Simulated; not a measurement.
# CuAu (R-3m): relaxation of cell and ions, by script

Computed with an electronic-structure code through its Python package. Level of theory: DFT PBEsol, plane waves, PAW.

**1. The structure**

The structure is trigonal, space group R-3m (No. 166). Conventional cell: a = 2.886 Å, b = 2.886 Å, c = 12.769 Å, α = 90.00°, β = 90.00°, γ = 120.00°. Cu (site symmetry -3m) has 6 Au at 2.70 Å and 6 Cu at 2.89 Å as nearest neighbours. Au (site symmetry -3m) is surrounded by 6 Cu at 2.70 Å and 6 Au at 2.89 Å.

The script holds or builds the structure itself.

**2. The script**

File vcrelax.py:

```python
"""Cell relaxation of CuAu."""

from dataclasses import dataclass
from pathlib import Path

import dft as az
from ase.io.cube import read_cube_data
from ase.units import Bohr
import matplotlib.pyplot as plt
import numpy as np


@dataclass(frozen=True)
class Settings:
    occupations: str = "gaussian"
    ecut: int = 510
    functional: str = "pbesol"
    k_length: int = 22
    fmax: float = 0.03


opts = Settings()

def edges_and_angles(cell):
    cell = np.asarray(cell)
    a, b, c = np.linalg.norm(cell, axis=1)
    cosines = cell[1] @ cell[2] / (b * c), cell[0] @ cell[2] / (a * c), cell[0] @ cell[1] / (a * b)
    return (a, b, c, *np.degrees(np.arccos(cosines)))


def main() -> None:
    vectors = np.array([
        [1.443057, 0.833149, 4.256171],
        [-1.443057, 0.833149, 4.256171],
        [0.0, -1.666299, 4.256171],
    ])
    xtal = (
        az.Lattice.of(vectors)
        .atom("Cu", (0.5, 0.5, 0.5))
        .atom("Au", (0.0, 0.0, 0.0))
    )

    # only the volume may change
    job = (
        xtal.calculation()
        .occupations(opts.occupations)
        .basis(opts.ecut)
        .functional(opts.functional)
        .kpoints(length=opts.k_length)
        .relax(force_tolerance=opts.fmax, max_steps=60, fix_cell=["shape"])
        .density()
        .output_files(volumetric_format="cube")
    )
    steps = []


    def follow(event):
        if event["event"] != "relax_step":
            return
        row = event["data"]
        steps.append(row)
        print(f"step {row['step']:3d}  E = {row['lagrangian_ev']:.5f} eV  largest force component = {row['allowed_force_max_ev_ang']:.4f} eV/A  P = {row['pressure_gpa']:.3f} GPa")


    outcome = job.session().plan(threads=1).execute(on_event=follow)
    summary = outcome.report

    first, last = steps[0], steps[-1]
    symbols = [site.symbol for site in outcome.lattice.sites]
    print(f"energy gained {first['lagrangian_ev'] - last['lagrangian_ev']:.4f} eV in {len(steps) - 1} steps")
    for label, vectors in (("before", first["cell_ang"]), ("after", outcome.lattice.cell_ang)):
        print(label, "a b c (A) {:.4f} {:.4f} {:.4f}  angles {:.2f} {:.2f} {:.2f}".format(*edges_and_angles(vectors)), f" V = {abs(np.linalg.det(vectors)):.3f} A^3")
    print("final stress xx yy zz (GPa, compression positive):", np.round(np.diag(summary["stress_gpa"]), 3) + 0.0)

    change = np.array(last["positions_ang"]) @ np.linalg.inv(last["cell_ang"]) - np.array(first["positions_ang"]) @ np.linalg.inv(first["cell_ang"])
    moved = np.linalg.norm(change @ np.array(last["cell_ang"]), axis=1)
    print("displacement within the cell, strain taken out (A):", " ".join(f"{s}:{d:.3f}" for s, d in zip(symbols, moved)))

    fig, (top, bottom) = plt.subplots(2, 1, sharex=True, figsize=(4.5, 4))
    top.plot([s["lagrangian_ev"] - last["lagrangian_ev"] for s in steps], "o-")
    top.set_ylabel("E - E(final) (eV)")
    bottom.semilogy([max(s["allowed_force_max_ev_ang"], 1e-6) for s in steps], "s-")
    bottom.set(xlabel="step", ylabel="largest force (eV/A)")
    fig.tight_layout()
    fig.savefig("relax.png", dpi=100)

    print(f"free energy      {summary['free_energy_ev']:.5f} eV")
    print(f"per atom         {summary['free_energy_ev'] / len(outcome.lattice.sites):.5f} eV")
    print(f"SCF iterations   {summary['n_iterations']}  (converged: {summary['converged']})")

    # cube files hold the density in electrons per cubic bohr
    folder = Path(outcome.write_results("cubes"))
    print("\n".join((folder / "rho.cube").read_text().splitlines()[: 6 + 2]))
    values, cube_atoms = read_cube_data(str(folder / "rho.cube"))
    print("electrons from the file:", round(values.mean() * cube_atoms.get_volume() / Bohr ** 3, 3))

    print(len(summary["kpoints_frac"]), "irreducible k-points (fractions, weight)")
    for k, weight in list(zip(summary["kpoints_frac"], summary["kweights"]))[:12]:
        print("  {:8.4f} {:8.4f} {:8.4f}".format(*k), f"{weight:10.6f}")


if __name__ == "__main__":
    main()
```

**3. Running it**

The run is started by

```console
> python vcrelax.py
```

What time and memory should one allow on 1 thread of Intel Xeon 6975P-C (Granite Rapids), shared host?

About 14 s, with a peak of 0.55 GiB.
